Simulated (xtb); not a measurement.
# C2H6O2Si (SMILES O/C=C(\O)[SiH3]): GFN2-xTB

We compute a structure relaxation of C2H6O2Si. 

The calculation is run with xtb 6.7.1.

2 further runs of the same task are left out: 2 set aside as unsound or not needed.

**1. The structure to begin with**

C2H6O2Si has 11 atoms, charge 0, and is taken as a singlet. SMILES: `O/C=C(\O)[SiH3]`. The shape comes from a force field and isn't a relaxed structure. This is one conformer, not always the lowest. The run starts from this shape.

Bond lengths: O1–C2 1.351 Å, C2–C3 1.347 Å, C3–O4 1.307 Å, C3–Si5 1.880 Å, O1–H6 0.999 Å, C2–H7 1.109 Å, O4–H8 0.998 Å, Si5–H9 1.521 Å, Si5–H10 1.453 Å, Si5–H11 1.470 Å. Some angles: O1–C2–C3 120.0°, C2–C3–O4 120.6°, C2–C3–Si5 122.5°, O4–C3–Si5 116.7°, O1–C2–H7 114.3°, C3–C2–H7 125.6°, C2–O1–H6 108.3°, C3–O4–H8 105.0°, C3–Si5–H9 107.5°, C3–Si5–H10 109.5°.

**2. A geometry optimisation at GFN2-xTB**

input.xyz reads:

```xyz
11
start
O     -1.12570     0.33140     1.96510
C     -0.22170     0.49400     0.97390
C     -0.28130    -0.28140    -0.12570
O     -1.19440    -1.21000    -0.23750
Si     1.00410    -0.19140    -1.49420
H     -0.97370     1.04380     2.64890
H      0.55130     1.26150     1.18240
H     -1.77520    -1.09940     0.56660
H      2.00320     0.88990    -1.11300
H      0.35780     0.17500    -2.74260
H      1.72100    -1.47050    -1.60340
```

Started as:

```
xtb --gfn 2 --opt --json --chrg 0 -u 0 -- input.xyz | tee xtb.out
```

The program printed:

```text
* xtb version 6.7.1
   ID    Z sym.   atoms
    1    8 O      1, 4
    2    6 C      2, 3
    3   14 Si     5
    4    1 H      6-11

           -------------------------------------------------
          |                Calculation Setup                |
           -------------------------------------------------

          program call               : xtb --gfn 2 --opt --json --chrg 0 -u 0 -- input.xyz
          coordinate file            : input.xyz
          omp threads                :                     1

           -------------------------------------------------
          |                 G F N 2 - x T B                 |
           -------------------------------------------------

      * Hamiltonian:
        H0-scaling (s, p, d)           1.850000    2.230000    2.230000
        zeta-weighting                 0.500000
      * Dispersion:
        s8                             2.700000
        a1                             0.520000
        a2                             5.000000
        s9                             5.000000
      * Repulsion:
        kExp                           1.500000    1.000000
        rExp                           1.000000
      * Coulomb:
        alpha                          2.000000
        third order                    shell-resolved
        anisotropic                    true
        a3                             3.000000
        a5                             4.000000
        cn-shift                       1.200000
        cn-exp                         4.000000
        max-rad                        5.000000

          ...................................................
          :                      SETUP                      :
          :.................................................:
          :  # basis functions                  32          :
          :  # atomic orbitals                  31          :
          :  # shells                           17          :
          :  # electrons                        30          :
          :  max. iterations                   250          :
          :  Hamiltonian                  GFN2-xTB          :
          :  restarted?                      false          :
          :  GBSA solvation                  false          :
          :  PC potential                    false          :
          :  electronic temp.          300.0000000     K    :
          :  accuracy                    1.0000000          :
          :  -> integral cutoff          0.2500000E+02      :
          :  -> integral neglect         0.1000000E-07      :
          :  -> SCF convergence          0.1000000E-05 Eh   :
          :  -> wf. convergence          0.1000000E-03 e    :
          :  Broyden damping             0.4000000          :
          :  net charge                          0          :
          :  unpaired electrons                  0          :
          ...................................................

 iter      E             dE          RMSdq      gap      omega  full diag
   1    -17.2515506 -0.172516E+02  0.555E+00    4.03       0.0  T
   2    -17.3008132 -0.492625E-01  0.262E+00    3.56       1.0  T
   3    -17.3007443  0.688941E-04  0.184E+00    3.95       1.0  T
[... 8 lines of this table left out ...]
  12    -17.3048078 -0.207997E-09  0.283E-04    3.90     106.7  T

   *** convergence criteria satisfied after 12 iterations ***

         #    Occupation            Energy/Eh            Energy/eV
      -------------------------------------------------------------
         1        2.0000           -0.7230922             -19.6763
       ...           ...                  ...                  ...
         9        2.0000           -0.5092271             -13.8568
        10        2.0000           -0.4931017             -13.4180
        11        2.0000           -0.4565934             -12.4245
[... 8 lines of this table left out ...]
        20                         -0.0765202              -2.0822
       ...                                ...                  ...
        31                          0.6903673              18.7859
      -------------------------------------------------------------
                  HL-Gap            0.1434469 Eh            3.9034 eV
             Fermi-level           -0.2758578 Eh           -7.5065 eV

 SCC (total)                   0 d,  0 h,  0 min,  0.007 sec
 SCC setup                      ...        0 min,  0.000 sec (  1.389%)
 Dispersion                     ...        0 min,  0.000 sec (  0.955%)
 classical contributions        ...        0 min,  0.000 sec (  0.331%)
 integral evaluation            ...        0 min,  0.001 sec ( 15.367%)
 iterations                     ...        0 min,  0.004 sec ( 51.480%)
 molecular gradient             ...        0 min,  0.002 sec ( 28.531%)
 printout                       ...        0 min,  0.000 sec (  1.689%)

[... 3 lines left out ...]
         :: total energy             -17.155865088212 Eh    ::
[... 39 lines left out ...]
          :   energy convergence         0.5000000E-05 Eh   :
          :   grad. convergence          0.1000000E-02 Eh/α :
[... 26 lines left out ...]
 * total energy  :   -17.1558651 Eh     change       -0.2740919E-09 Eh
[... 16 lines left out ...]
 * total energy  :   -17.1639953 Eh     change       -0.8130227E-02 Eh
[... 16 lines left out ...]
 * total energy  :   -17.1651091 Eh     change       -0.1113803E-02 Eh
[... 16 lines left out ...]
 * total energy  :   -17.1652041 Eh     change       -0.9498631E-04 Eh
[... 16 lines left out ...]
 * total energy  :   -17.1652659 Eh     change       -0.6184357E-04 Eh
[... 17 lines left out ...]
 * total energy  :   -17.1652743 Eh     change       -0.8373109E-05 Eh
[... 18 lines left out ...]
 * total energy  :   -17.1652778 Eh     change       -0.3510838E-05 Eh
[... 4 lines left out ...]
   *** GEOMETRY OPTIMIZATION CONVERGED AFTER 7 ITERATIONS ***
[... 2 lines left out ...]
 total energy gain   :        -0.0094127 Eh       -5.9066 kcal/mol
[... 15 lines left out ...]
 final structure:
[... 36 lines left out ...]
          |                Final Singlepoint                |
[... 18 lines left out ...]
          :  -> SCF convergence          0.1000000E-05 Eh   :
          :  -> wf. convergence          0.1000000E-03 e    :
[... 10 lines left out ...]
   *** convergence criteria satisfied after 3 iterations ***
[... 16 lines left out ...]
 SCC (total)                   0 d,  0 h,  0 min,  0.005 sec
 SCC setup                      ...        0 min,  0.000 sec (  1.415%)
 Dispersion                     ...        0 min,  0.000 sec (  0.680%)
 classical contributions        ...        0 min,  0.000 sec (  0.315%)
 integral evaluation            ...        0 min,  0.001 sec ( 21.641%)
 iterations                     ...        0 min,  0.001 sec ( 29.579%)
 molecular gradient             ...        0 min,  0.002 sec ( 44.044%)
 printout                       ...        0 min,  0.000 sec (  1.882%)

         :::::::::::::::::::::::::::::::::::::::::::::::::::::
         ::                     SUMMARY                     ::
         :::::::::::::::::::::::::::::::::::::::::::::::::::::
         :: total energy             -17.165277831541 Eh    ::
         :: gradient norm              0.000748862612 Eh/a0 ::
         :: HOMO-LUMO gap              4.026199684397 eV    ::
         ::.................................................::
         :: SCC energy               -17.325033543094 Eh    ::
         :: -> isotropic ES            0.051123369827 Eh    ::
         :: -> anisotropic ES          0.003795213483 Eh    ::
         :: -> anisotropic XC          0.000464760570 Eh    ::
         :: -> dispersion             -0.006144919275 Eh    ::
         :: repulsion energy           0.159755711553 Eh    ::
         :: add. restraining           0.000000000000 Eh    ::
         :: total charge               0.000000000000 e     ::
         :::::::::::::::::::::::::::::::::::::::::::::::::::::

           -------------------------------------------------
          |                Property Printout                |
           -------------------------------------------------

    * Orbital Energies and Occupations

         #    Occupation            Energy/Eh            Energy/eV
      -------------------------------------------------------------
         1        2.0000           -0.7249019             -19.7256
       ...           ...                  ...                  ...
         3        2.0000           -0.6855349             -18.6544
         4        2.0000           -0.6333956             -17.2356
         5        2.0000           -0.5882118             -16.0061
[... 20 lines of this table left out ...]
        26                          0.3040021               8.2723
       ...                                ...                  ...
        31                          0.6829003              18.5827
      -------------------------------------------------------------
                  HL-Gap            0.1479601 Eh            4.0262 eV
             Fermi-level           -0.2848769 Eh           -7.7519 eV

     #   Z          covCN         q      C6AA      α(0)
     1   8 O        1.658    -0.413    21.103     6.201
     2   6 C        2.774     0.043    27.029     8.515
     3   6 C        2.712    -0.005    28.130     8.682
[... 7 lines of this table left out ...]
    11   1 H        0.918    -0.079     4.891     3.459

 Mol. C6AA /au·bohr⁶  :       1560.846583
 Mol. C8AA /au·bohr⁸  :      46344.235159
 Mol. α(0) /au        :         64.661847

Wiberg/Mayer (AO) data.
largest (>0.10) Wiberg bond orders for each atom

 ---------------------------------------------------------------------------
     #   Z sym  total        # sym  WBO       # sym  WBO       # sym  WBO
 ---------------------------------------------------------------------------
     1   8 O    2.083 --     2 C    1.028     6 H    0.900
     2   6 C    3.916 --     3 C    1.772     1 O    1.028     7 H    0.972
                             4 O    0.109
     3   6 C    3.905 --     2 C    1.772     4 O    1.079     5 Si   0.875
     4   8 O    2.103 --     3 C    1.079     8 H    0.882     2 C    0.109
     5  14 Si   3.639 --    10 H    0.900    11 H    0.900     9 H    0.897
                             3 C    0.875
     6   1 H    0.913 --     1 O    0.900
     7   1 H    1.000 --     2 C    0.972
     8   1 H    0.907 --     4 O    0.882
     9   1 H    0.989 --     5 Si   0.897
    10   1 H    0.994 --     5 Si   0.900
    11   1 H    0.994 --     5 Si   0.900
 ---------------------------------------------------------------------------

Topologies differ in total number of bonds
Writing topology from bond orders to xtbtopo.mol

molecular dipole:
                 x           y           z       tot (Debye)
 q only:        0.379       0.462       0.172
   full:        0.168       0.670       0.720       2.536
molecular quadrupole (traceless):
                xx          xy          yy          xz          yz          zz
 q only:       -1.002      -0.696      -1.462      -2.069       1.541       2.465
  q+dip:       -2.499      -1.138      -0.558      -0.616       3.104       3.058
   full:       -1.989      -0.901      -1.091      -1.488       2.726       3.080

           -------------------------------------------------
          |                Geometry Summary                 |
           -------------------------------------------------

      molecular mass/u    :       90.1534249
   center of mass at/Å    :       -0.1306941      -0.1545855      -0.0443441
  moments of inertia/u·Å² :        0.5939984E+02   0.2229684E+03   0.2765882E+03
rotational constants/cm⁻¹ :        0.2837993E+00   0.7560548E-01   0.6094848E-01

 * 10 selected distances

     #   Z          #   Z                                           value/Å
     1   8 O        2   6 C                                       1.3868793
     2   6 C        3   6 C                                       1.3326299
     3   6 C        4   8 O                                       1.3709874
     3   6 C        5  14 Si                                      1.8786728 (max)
     1   8 O        6   1 H                                       0.9592156 (min)
     2   6 C        7   1 H                                       1.0777135
     4   8 O        8   1 H                                       0.9667108
     5  14 Si       9   1 H                                       1.4649219
     5  14 Si      10   1 H                                       1.4633729
     5  14 Si      11   1 H                                       1.4636363

 * 6 distinct bonds (by element types)

   Z      Z             #   av. dist./Å        max./Å        min./Å
   1 H    6 C           1     1.0777135     1.0777135     1.0777135
   6 C    6 C           1     1.3326299     1.3326299     1.3326299
   1 H    8 O           2     0.9629632     0.9667108     0.9592156
   6 C    8 O           2     1.3789333     1.3868793     1.3709874
   1 H   14 Si          3     1.4639770     1.4649219     1.4633729
   6 C   14 Si          1     1.8786728     1.8786728     1.8786728

optimized geometry written to: xtbopt.xyz

           -------------------------------------------------
          | TOTAL ENERGY              -17.165277831541 Eh   |
          | GRADIENT NORM               0.000748862612 Eh/α |
          | HOMO-LUMO GAP               4.026199684397 eV   |
           -------------------------------------------------

------------------------------------------------------------------------
------------------------------------------------------------------------
 total:
 * wall-time:     0 d,  0 h,  0 min,  0.063 sec
 *  cpu-time:     0 d,  0 h,  0 min,  0.063 sec
 * ratio c/w:     1.000 speedup
 SCF:
 * wall-time:     0 d,  0 h,  0 min,  0.007 sec
 *  cpu-time:     0 d,  0 h,  0 min,  0.007 sec
 * ratio c/w:     1.000 speedup
 ANC optimizer:
 * wall-time:     0 d,  0 h,  0 min,  0.045 sec
 *  cpu-time:     0 d,  0 h,  0 min,  0.045 sec
 * ratio c/w:     1.000 speedup
```

Standard error:

```text
normal termination of xtb
```

It also wrote xtbopt.xyz:

```text
11
 energy: -17.165277831541 gnorm: 0.000748862612 xtb: 6.7.1
O           -1.16356188041495        0.37882948729984        1.99975475468816
C           -0.19670405505174        0.51575339480497        1.01493420359670
C           -0.21326187775376       -0.24525234040194       -0.07891137890565
O           -1.18749409862051       -1.19019287488771       -0.27272816582042
Si           1.03067297972089       -0.17326524710157       -1.48491811557026
H           -1.01366960029904        1.02741054848481        2.69038444748201
H            0.56987164629959        1.25771454298707        1.16764819932440
H           -1.78349487358836       -1.16628826728123        0.48802225929799
H            2.00842241105869        0.87116430679507       -1.17000726025872
H            0.32511702567678        0.14164352197883       -2.72769041226164
H            1.68950232297243       -1.47461707267814       -1.60598853157256
```

It took 0.095 s on 1 thread of AMD EPYC 7R43 (Zen 3), shared host.

Step by step:

| step | energy from the first frame kept (eV) |
| --- | --- |
| 0 | 0.0000 |
| 1 | -0.2212 |
| 2 | -0.2515 |
| 3 | -0.2541 |
| 4 | -0.2558 |
| 5 | -0.2560 |
| 6 | -0.2561 |

After the run. Bond lengths: O1–C2 1.387 Å, C2–C3 1.333 Å, C3–O4 1.371 Å, C3–Si5 1.879 Å, O1–H6 0.959 Å, C2–H7 1.078 Å, O4–H8 0.967 Å, Si5–H9 1.465 Å, Si5–H10 1.463 Å, Si5–H11 1.464 Å. Some angles: O1–C2–C3 121.2°, C2–C3–O4 121.2°, C2–C3–Si5 125.7°, O4–C3–Si5 113.0°, O1–C2–H7 117.6°, C3–C2–H7 121.2°, C2–O1–H6 109.6°, C3–O4–H8 108.0°, C3–Si5–H9 108.0°, C3–Si5–H10 108.9°.

**3. Outcome**

At GFN2-xTB:

| quantity | value |
| --- | --- |
| total energy at the end | -17.16528 Eh |
| dipole moment | 2.54 D |
| HOMO energy | -9.77 eV |
| LUMO energy | -5.74 eV |
| HOMO–LUMO gap | 4.03 eV |
| dispersion energy | -16.13 kJ/mol |
| mean polarisability (D4 model) | 64.7 bohr³ |

**Reading.** At the final geometry: Bond lengths: O1–C2 1.387 Å, C2–C3 1.333 Å, C3–O4 1.371 Å, C3–Si5 1.879 Å, O1–H6 0.959 Å, C2–H7 1.078 Å, O4–H8 0.967 Å, Si5–H9 1.465 Å, Si5–H10 1.463 Å, Si5–H11 1.464 Å. Some angles: O1–C2–C3 121.2°, C2–C3–O4 121.2°, C2–C3–Si5 125.7°, O4–C3–Si5 113.0°, O1–C2–H7 117.6°, C3–C2–H7 121.2°, C2–O1–H6 109.6°, C3–O4–H8 108.0°, C3–Si5–H9 108.0°, C3–Si5–H10 108.9°. The optimisation took 7 steps and changed the energy by -0.256 eV.
